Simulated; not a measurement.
**Cs2P3: one candidate of a structure search**

Where does this trial cell of Cs2P3 go when cell and atoms are let free?

Method: DFT PBE, scalar-relativistic, plane waves, PAW.

## Step 1: The system as given

It takes space group P6/mmm (No. 191, hexagonal). Conventional cell: a = 6.201 Å, b = 6.201 Å, c = 6.277 Å, α = 90.00°, β = 90.00°, γ = 120.00°. Cs (site symmetry -6m2) is surrounded by 3 Cs at 3.58 Å and 6 P at 3.70 Å. Around P (site symmetry 6mm) lie 2 P at 1.91 to 2.19 Å. Around P (site symmetry 6/mmm) lie 2 P at 2.19 Å.

As a file:

```
CELL_PARAMETERS angstrom
6.20055 0.00000 0.00000
-3.10027 5.36983 0.00000
0.00000 0.00000 6.27691
ATOMIC_POSITIONS crystal
Cs 0.33333 0.66667 0.50000
Cs 0.66667 0.33333 0.50000
P 0.00000 0.00000 0.65176
P 0.00000 0.00000 0.34824
P 0.00000 0.00000 0.00000
```

Recipe of the guess: random cell by space group and Wyckoff sites (P6/mmm, No. 191). The dimensions are guesses.

## Step 2: The guess as it stands, on a coarse mesh

The input, input.yaml:

```yaml
crystal:
  lattice:
    - [6.20054703, 0.0, 0.0]
    - [-3.10027352, 5.36983125, 0.0]
    - [0.0, 0.0, 6.27691062]
  atoms:
    - { symbol: Cs, position: [0.33333333, 0.66666667, 0.5] }
    - { symbol: Cs, position: [0.66666667, 0.33333333, 0.5] }
    - { symbol: P, position: [0.0, 0.0, 0.65175779] }
    - { symbol: P, position: [0.0, 0.0, 0.34824221] }
    - { symbol: P, position: [0.0, 0.0, 0.0] }
basis:
  ecutwfc: 420
kpoints:
  mp_grid: { grid: [3, 3, 4] }
hamiltonian:
  xc: pbe
scf:
  occupations: { method: gaussian, width: 0.1 }
  lower_state_search: "off"
output:
  forces: true
  stress: true
  eigenvalues: true
```

Started as:

```
> dft run input.yaml --threads 1 --pin off --max-ram 2048MiB --backend cpu --events-out ev --progress --plain --runs-dir out
```

The log of the run:

```text
[... 33 lines left out ...]
SCF 1 converged in 8 iterations: F = -13607.954578 eV  dr2 = 5.82e-9
SCF converged after 8 iterations
Free energy (F): -13607.954578 eV
Harris-Foulkes:  -13607.954578 eV  (|F-HF|=9.41e-9)
Internal energy: -13607.954578 eV  (E = F + TS)
E sigma→0 (E₀):  -13607.954578 eV
Fermi energy:    4.632344 eV
--- Per-component energies (eV) ---
  E_band       = -159.708034
  E_kinetic    = 500.074645
  E_local      = -1128.703179  (includes V_loc(G=0)·N_el)
  E_nonlocal   = 163.463509
  E_hartree    = 403.179035
  E_xc         = -534.349392
  E_vxc        = -436.714454  (∫ρ·V_xc dr)
  E_paw        = -11841.705103  (= ΣΔE_a)
  E_vpaw       = -64.185833  (= ΣTr[D̂ρ^β])
  E_aug_tail   = 0.000007  (compensation charges beyond the density's cutoff)
  E_ewald      = -1169.914100
  E_smearing   = -0.000000  (= −TS)
  E_closure    = -0.000000  (closes the sum)
  Σ components = -13607.954578   (vs F -13607.954578, Δ=0.00e0)
--- Forces (eV/Å), atoms counted from 1 ---
  atom   1  Cs     0.00000000     0.00000000    -0.00000000
  atom   2  Cs     0.00000000    -0.00000000     0.00000000
  atom   3  P      0.00000000    -0.00000000     3.85598238
  atom   4  P      0.00000000     0.00000000    -3.85598238
  atom   5  P      0.00000000     0.00000000     0.00000000
  max |Σ_I F_I| component: 2.31e-18 eV/Å
--- Stress (GPa, compression-positive) ---
        0.610999      -0.000000       0.000000
       -0.000000       0.610999      -0.000000
        0.000000      -0.000000       9.999013
  P = ⅓ Tr σ = 3.7403 GPa (37.403 kbar)
--- Band table (eV; the first three rows and the last of 9) ---
  k-point 0: bands = ["-19.1321", "-18.7095", "-9.0276", "-6.5067", "-6.5067", "-6.0025", "-5.5460", "-5.4322", "-5.2583", "-5.2583", "-4.5737", "0.6679", "0.6679", "4.0022", "4.0022", "4.1573", "4.1911", "4.1911", "5.2052", "5.2200", "7.0474", "7.1027"]
  k-point 1: bands = ["-19.1319", "-18.7094", "-8.8859", "-6.6472", "-6.5061", "-6.5061", "-5.8310", "-5.4364", "-5.2569", "-5.2569", "-3.2243", "0.8129", "0.8129", "1.8865", "2.7732", "2.7732", "5.4911", "5.7681", "5.7681", "6.5959", "6.8201", "6.8201"]
  k-point 2: bands = ["-19.1318", "-18.7093", "-8.6877", "-7.2147", "-6.5054", "-6.5054", "-5.8557", "-5.4407", "-5.2554", "-5.2554", "-1.7051", "0.0101", "1.0365", "1.0365", "2.1505", "2.1505", "6.0184", "6.6198", "6.6198", "6.6715", "6.9490", "6.9490"]
  k-point 8: bands = ["-18.9262", "-18.9262", "-8.8693", "-7.1565", "-6.4406", "-5.8978", "-5.8978", "-5.6960", "-5.6960", "-4.8799", "-1.6959", "-0.0487", "1.0671", "1.0671", "2.0544", "2.0544", "6.3652", "6.4381", "6.7447", "6.7447", "6.8579", "6.8579"]
```

It took 1.9 s on 1 thread of Intel Xeon 6975P-C (Granite Rapids), shared host; peak memory 0.44 GiB.

From the probe: pressure 3.7 GPa, largest force 3.86 eV/Å, gap on this mesh none (metal). A cheap, loose relaxation comes first.

## Step 3: A loose first relaxation

input.yaml: that of step 2 with these lines changed.

```diff
@@ -24 +24,6 @@
   eigenvalues: true
+relax:
+  adjacent_minimum: "off"
+  f_tol: 0.04
+  max_steps: 70
+  cell: { stress_tol: 0.4 }
```

Started as:

```
> dft run input.yaml --threads 1 --pin off --max-ram 2048MiB --backend cpu --events-out ev --progress --plain --runs-dir out
```

The log of the run:

```text
Warning: RAYON_NUM_THREADS=1 ignored (pool sized by the plan → 1); use --threads N
Engine: dft, x86_64-unknown-linux-gnu
Pseudopotentials: kind: paw
Pseudopotential: Cs, paw, valence charge 9, recommended cutoff 420 eV (normal), Cs.paw
Pseudopotential: P, paw, valence charge 5, recommended cutoff 420 eV (normal), P.paw
Functional definition: PBE
  parameter kappa = 0.804
  parameter beta = 0.06672455060314922
  exchange = pbe_x(kappa = kappa, mu = beta*pi^2/3)
  correlation = pbe_c(beta = beta)
Crystal: 5 atoms, lattice volume = 208.995 Å³
Basis set: ecut = 420 eV, 4131 PW (Γ), exchange–correlation on 90×90×90 points (8 copies of the dense FFT grid, shifted against one another)
Bands: 22, of which v1, the nominal top of the filled ones, is band 17 counted from 1 (16 counted from 0)
Symmetry: 24 space group operations
Space group: P6/mmm (ITA 191), of the structure as read, at distance tolerance 5.9e-5 Å
k-points: 9 of 36
Non-local potential: Cs, projectors of the file, l = 0: 3, l = 1: 2, l = 2: 2, l = 3: 2
Non-local potential: P, projectors of the file, l = 0: 2, l = 1: 2, l = 2: 2
PAW form: soft (Blöchl's): semilocal exchange-correlation on the pseudo side does not see the compensation charge
PAW one-centre angular grid: Cs, 194 points (default); XC on 64 Gauss nodes
PAW one-centre angular grid: P, 110 points (default); XC on 64 Gauss nodes
Initial density: superposition of atomic densities (neutral atoms: chi_scale 0, normalization atom), corrected by the library's trained network
Initial wavefunctions: pseudopotential atomic-orbital guess
Functional: x = pbe(κ = 0.804, μ = 0.2195149727645171), c = pbe(β = 0.06672455060314922)
SCF iter   1: F=—  HF=-13607.968064 eV  |F-HF|=—  |Δ(HF+E_count)|=         —  Δρ=4.60e-3  dr2=7.43e-2  ethr=1.77e-3  ⟨swp⟩=10.3  Hψ=1348  notcnv=0
preconditioner: auto → Resta (q_TF=auto, 2.006 Å⁻¹)  ε∞=3.1  [insulator: Δε(μ)=0.728 eV  Ē_g=9.441 eV  σ=0.100 eV  W_gap=1.00  n_scr=22 (ndim 8)  ℏωp=13.8 eV  f_vac=0.142  D(μ)=0.00/eV (n_scr^D=0)  ε∞_Penn≈3.1]
SCF iter   2: F=—  HF=-13607.953978 eV  |F-HF|=—  |Δ(HF+E_count)|=   1.41e-2  Δρ=2.19e-3  dr2=1.71e-2  ethr=2.25e-4  ⟨swp⟩=1.9  Hψ=322  notcnv=0  defer=3
SCF iter   3: F=—  HF=-13607.953606 eV  |F-HF|=—  |Δ(HF+E_count)|=   3.72e-4  Δρ=8.00e-4  dr2=3.60e-3  ethr=5.18e-5  ⟨swp⟩=2.4  Hψ=283  notcnv=0  defer=3
SCF iter   4: F=—  HF=-13607.953851 eV  |F-HF|=—  |Δ(HF+E_count)|=   2.45e-4  Δρ=2.76e-4  dr2=5.22e-4  ethr=1.09e-5  ⟨swp⟩=2.6  Hψ=286  notcnv=0  defer=3
SCF iter   5: F=—  HF=-13607.954451 eV  |F-HF|=—  |Δ(HF+E_count)|=   6.00e-4  Δρ=8.19e-5  dr2=3.80e-5  ethr=1.58e-6  ⟨swp⟩=2.3  Hψ=296  notcnv=0  defer=3
SCF iter   6: F=—  HF=-13607.954572 eV  |F-HF|=—  |Δ(HF+E_count)|=   1.21e-4  Δρ=1.76e-5  dr2=1.42e-6  ethr=1.15e-7  ⟨swp⟩=2.6  Hψ=335  notcnv=0  defer=9
SCF iter   7: F=—  HF=-13607.954577 eV  |F-HF|=—  |Δ(HF+E_count)|=   4.86e-6  Δρ=6.21e-6  dr2=1.34e-7  ethr=4.32e-9  ⟨swp⟩=2.7  Hψ=350  notcnv=0  defer=9
SCF iter   8: F=-13607.954578 eV  HF=-13607.954578 eV  |F-HF|=9.39e-9  |Δ(HF+E_count)|=   4.16e-7  Δρ=1.27e-6  dr2=5.84e-9  ethr=3.03e-10  ⟨swp⟩=12.4  Hψ=1172  notcnv=0
SCF 1 converged in 8 iterations: F = -13607.954578 eV  dr2 = 5.84e-9
relax step   1: F+E_penalty+E_count = -13607.95457775 eV  Δ(F+E_penalty+E_count) = +0.000e0 eV  max|allowed force component| = 3.856e0 eV/Å  Δτ_max = 0.0000 Å  P = +3.740 GPa  Ω = 208.995 Å³  (8 SCF iters, dr2 threshold 1.00e-7 eV, accepted)
Crystal: 5 atoms, lattice volume = 218.661 Å³
Basis set: ecut = 420 eV, 4257 PW (Γ), exchange–correlation on 90×90×90 points (8 copies of the dense FFT grid, shifted against one another)
Initial density: handed on by an earlier stage of this run
Initial wavefunctions: those handed on with the density
iter 1 solved again at ethr=2.71e-4 eV; its pass at ethr=3.10e-3 eV (dr2=8.93e-2 eV) is discarded
SCF iter   1: F=—  HF=-13608.422274 eV  |F-HF|=—  |Δ(HF+E_count)|=         —  Δρ=5.33e-3  dr2=8.59e-2  ethr=2.71e-4  ⟨swp⟩=2.1  Hψ=1363  notcnv=0
preconditioner: auto → Resta (q_TF=auto, 1.991 Å⁻¹)  ε∞=3.1  [insulator: Δε(μ)=0.305 eV  Ē_g=9.235 eV  σ=0.100 eV  W_gap=0.96  n_scr=22 (ndim 8)  ℏωp=13.5 eV  f_vac=0.184  D(μ)=0.30/eV (n_scr^D=0)  ε∞_Penn≈3.1]
SCF iter   2: F=—  HF=-13608.394339 eV  |F-HF|=—  |Δ(HF+E_count)|=   2.79e-2  Δρ=2.21e-3  dr2=1.18e-2  ethr=2.60e-4  ⟨swp⟩=2.0  Hψ=297  notcnv=0
SCF iter   3: F=—  HF=-13608.390395 eV  |F-HF|=—  |Δ(HF+E_count)|=   3.94e-3  Δρ=3.26e-4  dr2=2.28e-4  ethr=3.57e-5  ⟨swp⟩=2.0  Hψ=329  notcnv=0
SCF iter   4: F=—  HF=-13608.390451 eV  |F-HF|=—  |Δ(HF+E_count)|=   5.60e-5  Δρ=1.26e-4  dr2=1.14e-4  ethr=6.90e-7  ⟨swp⟩=2.8  Hψ=372  notcnv=0  defer=1
SCF iter   5: F=—  HF=-13608.390447 eV  |F-HF|=—  |Δ(HF+E_count)|=   4.69e-6  Δρ=4.37e-5  dr2=6.63e-6  ethr=3.45e-7  ⟨swp⟩=2.0  Hψ=242  notcnv=0  defer=1
SCF iter   6: F=—  HF=-13608.390464 eV  |F-HF|=—  |Δ(HF+E_count)|=   1.69e-5  Δρ=1.25e-5  dr2=5.51e-7  ethr=2.01e-8  ⟨swp⟩=2.9  Hψ=352  notcnv=0  defer=1
SCF iter   7: F=-13608.390465 eV  HF=-13608.390465 eV  |F-HF|=1.11e-7  |Δ(HF+E_count)|=   1.67e-6  Δρ=3.16e-6  dr2=5.02e-8  ethr=1.52e-9  ⟨swp⟩=10.2  Hψ=1065  notcnv=0
SCF 2 converged in 7 iterations: F = -13608.390465 eV  dr2 = 5.02e-8
relax step   2: F+E_penalty+E_count = -13608.39046544 eV  Δ(F+E_penalty+E_count) = -4.359e-1 eV  max|allowed force component| = 6.359e-1 eV/Å  Δτ_max = 0.0410 Å  P = +0.880 GPa  Ω = 218.661 Å³  energy of the carried Pulay correction = -3.516e-4 eV  (7 SCF iters, dr2 threshold 5.00e-7 eV, accepted)
Crystal: 5 atoms, lattice volume = 223.784 Å³
Basis set: ecut = 420 eV, 4377 PW (Γ), exchange–correlation on 90×90×90 points (8 copies of the dense FFT grid, shifted against one another)
iter 1 solved again at ethr=1.42e-5 eV; its pass at ethr=3.10e-3 eV (dr2=4.67e-3 eV) is discarded
SCF iter   1: F=—  HF=-13608.418098 eV  |F-HF|=—  |Δ(HF+E_count)|=         —  Δρ=1.04e-3  dr2=4.81e-3  ethr=1.42e-5  ⟨swp⟩=2.2  Hψ=1251  notcnv=0
preconditioner: auto → LDOS  [insulator: Δε(μ)=0.179 eV  Ē_g=9.204 eV  σ=0.100 eV  W_gap=0.76  n_scr=22 (ndim 8)  ℏωp=13.4 eV  f_vac=0.188  D(μ)=1.72/eV (n_scr^D=8)  ε∞_Penn≈3.1  β→1.0]
SCF iter   2: F=—  HF=-13608.417345 eV  |F-HF|=—  |Δ(HF+E_count)|=   7.53e-4  Δρ=5.62e-4  dr2=1.10e-3  ethr=1.42e-5  ⟨swp⟩=2.8  Hψ=337  notcnv=0
SCF iter   3: F=—  HF=-13608.417007 eV  |F-HF|=—  |Δ(HF+E_count)|=   3.38e-4  Δρ=1.40e-4  dr2=7.11e-5  ethr=3.33e-6  ⟨swp⟩=2.8  Hψ=320  notcnv=0
SCF iter   4: F=—  HF=-13608.416988 eV  |F-HF|=—  |Δ(HF+E_count)|=   1.84e-5  Δρ=2.85e-5  dr2=3.45e-6  ethr=2.16e-7  ⟨swp⟩=2.7  Hψ=313  notcnv=0
SCF iter   5: F=-13608.416988 eV  HF=-13608.416988 eV  |F-HF|=1.89e-8  |Δ(HF+E_count)|=   1.65e-7  Δρ=8.26e-6  dr2=1.48e-7  ethr=1.52e-9  ⟨swp⟩=9.6  Hψ=1043  notcnv=0
SCF 3 converged in 5 iterations: F = -13608.416988 eV  dr2 = 1.48e-7
relax step   3: F+E_penalty+E_count = -13608.41698823 eV  Δ(F+E_penalty+E_count) = -2.652e-2 eV  max|allowed force component| = 3.051e-1 eV/Å  Δτ_max = 0.0087 Å  P = +0.342 GPa  Ω = 223.784 Å³  energy of the carried Pulay correction = -5.316e-4 eV  (5 SCF iters, dr2 threshold 5.00e-7 eV, accepted)
[... from here on, the SCF cycles and remarks between the steps are left out ...]
relax step   4: F+E_penalty+E_count = -13608.42498559 eV  Δ(F+E_penalty+E_count) = -7.997e-3 eV  max|allowed force component| = 1.899e-1 eV/Å  Δτ_max = 0.0077 Å  P = +0.094 GPa  Ω = 227.261 Å³  energy of the carried Pulay correction = -6.513e-4 eV  (6 SCF iters, dr2 threshold 5.00e-7 eV, accepted)
relax step   5: F+E_penalty+E_count = -13608.43608214 eV  Δ(F+E_penalty+E_count) = -1.110e-2 eV  max|allowed force component| = 4.365e-1 eV/Å  Δτ_max = 0.0171 Å  P = +0.160 GPa  Ω = 227.322 Å³  energy of the carried Pulay correction = -6.534e-4 eV  (7 SCF iters, dr2 threshold 5.00e-7 eV, accepted)
relax step   6: F+E_penalty+E_count = -13608.57367049 eV  Δ(F+E_penalty+E_count) = -1.376e-1 eV  max|allowed force component| = 8.196e-1 eV/Å  Δτ_max = 0.0684 Å  P = -0.506 GPa  Ω = 232.055 Å³  energy of the carried Pulay correction = -8.134e-4 eV  (7 SCF iters, dr2 threshold 5.00e-7 eV, accepted)
relax step   7: F+E_penalty+E_count = -13608.61241682 eV  Δ(F+E_penalty+E_count) = -3.875e-2 eV  max|allowed force component| = 6.807e-1 eV/Å  Δτ_max = 0.0206 Å  P = -0.499 GPa  Ω = 230.784 Å³  energy of the carried Pulay correction = -7.707e-4 eV  (6 SCF iters, dr2 threshold 5.00e-7 eV, accepted)
relax step   8: F+E_penalty+E_count = -13608.27014203 eV  Δ(F+E_penalty+E_count) = +3.423e-1 eV  max|allowed force component| = 2.719e0 eV/Å  Δτ_max = 0.1243 Å  P = +3.289 GPa  Ω = 218.479 Å³  energy of the carried Pulay correction = -3.451e-4 eV  (7 SCF iters, dr2 threshold 5.00e-7 eV, rejected (line search))
relax step   9: F+E_penalty+E_count = -13608.63098366 eV  Δ(F+E_penalty+E_count) = -1.857e-2 eV  max|allowed force component| = 3.152e-1 eV/Å  Δτ_max = 0.0522 Å  P = +1.007 GPa  Ω = 218.594 Å³  energy of the carried Pulay correction = -3.492e-4 eV  (8 SCF iters, accepted)
relax step  10: F+E_penalty+E_count = -13608.65334178 eV  Δ(F+E_penalty+E_count) = -2.236e-2 eV  max|allowed force component| = 1.659e-1 eV/Å  Δτ_max = 0.0226 Å  P = -0.021 GPa  Ω = 228.777 Å³  energy of the carried Pulay correction = -7.029e-4 eV  (6 SCF iters, dr2 threshold 5.00e-7 eV, accepted)
relax step  11: F+E_penalty+E_count = -13608.65483685 eV  Δ(F+E_penalty+E_count) = -1.495e-3 eV  max|allowed force component| = 4.798e-2 eV/Å  Δτ_max = 0.0220 Å  P = +0.083 GPa  Ω = 224.738 Å³  energy of the carried Pulay correction = -5.646e-4 eV  (5 SCF iters, dr2 threshold 5.00e-7 eV, accepted)
relax step  12: F+E_penalty+E_count = -13608.65845909 eV  Δ(F+E_penalty+E_count) = -3.622e-3 eV  max|allowed force component| = 6.971e-3 eV/Å  Δτ_max = 0.0015 Å  P = +0.010 GPa  Ω = 227.614 Å³  energy of the carried Pulay correction = -6.633e-4 eV  (6 SCF iters, dr2 threshold 1.44e-7 eV, accepted)
Initial wavefunctions: pseudopotential atomic-orbital guess (no wavefunctions were taken with the density)
iter 1 solved again at ethr=9.15e-8 eV; its pass at ethr=3.10e-3 eV (dr2=3.02e-5 eV) is discarded
SCF iter   1: F=—  HF=-13608.660168 eV  |F-HF|=—  |Δ(HF+E_count)|=         —  Δρ=5.80e-5  dr2=7.48e-7  ethr=9.15e-8  ⟨swp⟩=5.1  Hψ=2100  notcnv=0
preconditioner: auto → Resta (q_TF=auto, 1.977 Å⁻¹)  ε∞=3.1  [insulator: Δε(μ)=0.337 eV  Ē_g=9.227 eV  σ=0.100 eV  W_gap=0.98  n_scr=22 (ndim 8)  ℏωp=13.3 eV  f_vac=0.195  D(μ)=0.17/eV (n_scr^D=0)  ε∞_Penn≈3.1]
SCF iter   2: F=—  HF=-13608.660133 eV  |F-HF|=—  |Δ(HF+E_count)|=   3.47e-5  Δρ=3.01e-5  dr2=2.05e-7  ethr=2.27e-9  ⟨swp⟩=3.0  Hψ=364  notcnv=0
SCF iter   3: F=-13608.660136 eV  HF=-13608.660136 eV  |F-HF|=1.21e-9  |Δ(HF+E_count)|=   2.93e-6  Δρ=8.02e-7  dr2=2.22e-9  ethr=9.70e-12  ⟨swp⟩=8.6  Hψ=1210  notcnv=0
SCF 13 converged in 3 iterations: F = -13608.660136 eV  dr2 = 2.22e-9
relax step  13: F+E_penalty+E_count = -13608.66013614 eV  Δ(F+E_penalty+E_count) = -1.677e-3 eV  max|allowed force component| = 7.082e-3 eV/Å  Δτ_max = 0.0000 Å  P = +0.027 GPa  Ω = 227.614 Å³  stress off target by 4.94e-2 GPa  SCF on the basis re-selected at this cell (its energy is not comparable with the rows above)  (3 SCF iters)
basis re-selected at this cell: Δ(F+E_penalty+E_count) = -1.677e-3 eV, ΔP = +0.016 GPa vs the last step (what re-selecting the basis moved, of the pressure what is left beyond the Pulay correction that the steps carried, after the strain that the cell walked since its last selection, with what the two solves' SCF thresholds leave and, on support functions, any second-order correction that the steps lacked; it is no measure of the basis error at this ecutwfc). This SCF's stress stands 4.94e-2 GPa from its target on what of the cell is left free (relax.cell.stress_tol is 4.00e-1 GPa) and its largest allowed force component is 7.08e-3 eV/Å (relax.f_tol is 4.00e-2 eV/Å): within both
SCF converged after 3 iterations
Free energy (F): -13608.660136 eV
Harris-Foulkes:  -13608.660136 eV  (|F-HF|=1.21e-9)
Internal energy: -13608.659274 eV  (E = F + TS)
E sigma→0 (E₀):  -13608.659705 eV
Entropy (-TS):   -0.000862 eV (-0.172 meV/atom)
Fermi energy:    4.034322 eV
--- Per-component energies (eV) ---
  E_band       = -174.955153
  E_kinetic    = 492.609816
  E_local      = -1148.813789  (includes V_loc(G=0)·N_el)
  E_nonlocal   = 161.713966
  E_hartree    = 408.200891
  E_xc         = -531.515994
  E_vxc        = -432.993216  (∫ρ·V_xc dr)
  E_paw        = -11841.273862  (= ΣΔE_a)
  E_vpaw       = -63.874505  (= ΣTr[D̂ρ^β])
  E_aug_tail   = 0.000007  (compensation charges beyond the density's cutoff)
  E_ewald      = -1149.580309
  E_smearing   = -0.000862  (= −TS)
  E_closure    = 0.000000  (closes the sum)
  Σ components = -13608.660136   (vs F -13608.660136, Δ=0.00e0)
--- Forces (eV/Å), atoms counted from 1 ---
  atom   1  Cs    -0.00000000     0.00000000     0.00000000
  atom   2  Cs     0.00000000    -0.00000000    -0.00000000
  atom   3  P      0.00000000     0.00000000    -0.00708215
  atom   4  P      0.00000000     0.00000000     0.00708215
  atom   5  P      0.00000000     0.00000000     0.00000000
  max |Σ_I F_I| component: 4.63e-18 eV/Å
--- Stress (GPa, compression-positive) ---
        0.049363       0.000000      -0.000000
        0.000000       0.049363      -0.000000
       -0.000000      -0.000000      -0.018148
  P = ⅓ Tr σ = 0.0269 GPa (0.269 kbar)
--- Band table (eV; the first three rows and the last of 9) ---
  k-point 0: bands = ["-19.5933", "-19.2300", "-8.9603", "-6.8990", "-6.8990", "-6.6239", "-5.9906", "-5.9482", "-5.7280", "-5.7280", "-4.8589", "0.5348", "0.5348", "2.6149", "2.9665", "2.9665", "3.8153", "3.8153", "4.1903", "4.6556", "6.5244", "6.5244"]
  k-point 1: bands = ["-19.5932", "-19.2299", "-8.8232", "-7.0126", "-6.8987", "-6.8987", "-6.3428", "-5.9927", "-5.7271", "-5.7271", "-3.6672", "0.6588", "0.6861", "0.6861", "2.1481", "2.1481", "4.8747", "4.8747", "4.9383", "6.0993", "6.2882", "6.2882"]
  k-point 2: bands = ["-19.5932", "-19.2299", "-8.6211", "-7.4976", "-6.8984", "-6.8984", "-6.4021", "-5.9948", "-5.7263", "-5.7263", "-1.9085", "-1.4301", "0.9745", "0.9745", "1.5330", "1.5330", "5.7193", "5.7882", "5.7882", "5.8082", "6.1181", "6.1181"]
  k-point 8: bands = ["-19.4161", "-19.4161", "-8.6004", "-7.8568", "-6.6645", "-6.3287", "-6.3287", "-6.2203", "-6.2203", "-5.4328", "-1.8571", "-1.4838", "0.9008", "0.9008", "1.5608", "1.5608", "5.7281", "5.7281", "5.8515", "6.2763", "6.4250", "6.4250"]
--- Relaxed structure (12 steps of the walk, 11 accepted, 1 SCFs on fresh bases) ---
  F+E_penalty+E_count = -13608.66013614 eV   max|allowed force component| = 7.082e-3 eV/Å   (the final SCF, on the basis selected at the relaxed cell)
  cell:  # Å, volume = 227.6135 Å³
    - [6.294258326969959, 2.9303798977368623e-9, -3.846447208701635e-27]
    - [-3.147129166022763, 5.450987607672533, -7.15502304772215e-18]
    - [-2.037077572584266e-34, -8.363659507205282e-18, 6.634044099016937]
  atoms:
    - { symbol: Cs, position: [0.33333333333333337, 0.6666666666666666, 0.5] }
    - { symbol: Cs, position: [0.6666666666666665, 0.3333333333333333, 0.5] }
    - { symbol: P, position: [-3.7528709999708863e-19, -7.505741993889278e-19, 0.6864593776972738] }
    - { symbol: P, position: [3.752870999970876e-19, 7.505741993889279e-19, 0.313540622302726] }
    - { symbol: P, position: [-1.1273249953896478e-34, -8.816995414401157e-36, -4.974584546112675e-19] }
```

Run time: 22 s. Hardware: 1 thread of Intel Xeon 6975P-C (Granite Rapids), shared host; peak memory 0.47 GiB.

Step by step:

| step | energy from step 1 (eV/cell) | largest force component (eV/Å) | pressure (GPa) | volume (Å³) |
| --- | --- | --- | --- | --- |
| 1 | 0.0000 | 3.8560 | 3.74 | 209.00 |
| 2 | -0.4359 | 0.6359 | 0.88 | 218.66 |
| 3 | -0.4624 | 0.3051 | 0.34 | 223.78 |
| 4 | -0.4704 | 0.1899 | 0.09 | 227.26 |
| 5 | -0.4815 | 0.4365 | 0.16 | 227.32 |
| 6 | -0.6191 | 0.8196 | -0.51 | 232.06 |
| 7 | -0.6578 | 0.6807 | -0.50 | 230.78 |
| 8 | -0.3156 | 2.7192 | 3.29 | 218.48 |
| 9 | -0.6764 | 0.3152 | 1.01 | 218.59 |
| 10 | -0.6988 | 0.1659 | -0.02 | 228.78 |
| 11 | -0.7003 | 0.0480 | 0.08 | 224.74 |
| 12 | -0.7039 | 0.0070 | 0.01 | 227.61 |
| 13 | -0.7056 | 0.0071 | 0.03 | 227.61 |

Step 1 is the start. Step 13 repeats the geometry before it on a plane-wave basis chosen anew for that cell, so its energy need not be comparable with the rows above. Step 8 was tried and not accepted.

|  | before | after | change |
| --- | --- | --- | --- |
| a (Å) | 6.201 | 6.294 | +1.5 % |
| b (Å) | 6.201 | 6.294 | +1.5 % |
| c (Å) | 6.277 | 6.634 | +5.7 % |
| volume (Å³/atom) | 41.80 | 45.52 | +8.9 % |
| shortest distance (Å) | 1.905 | 2.080 | +9.2 % |
| space group (0.01 Å) | P6/mmm | P6/mmm | same |

Forces and stress were held to the start's 24 operations: a distortion of lower symmetry was not tested.

(Continued in part 2 of 2.)
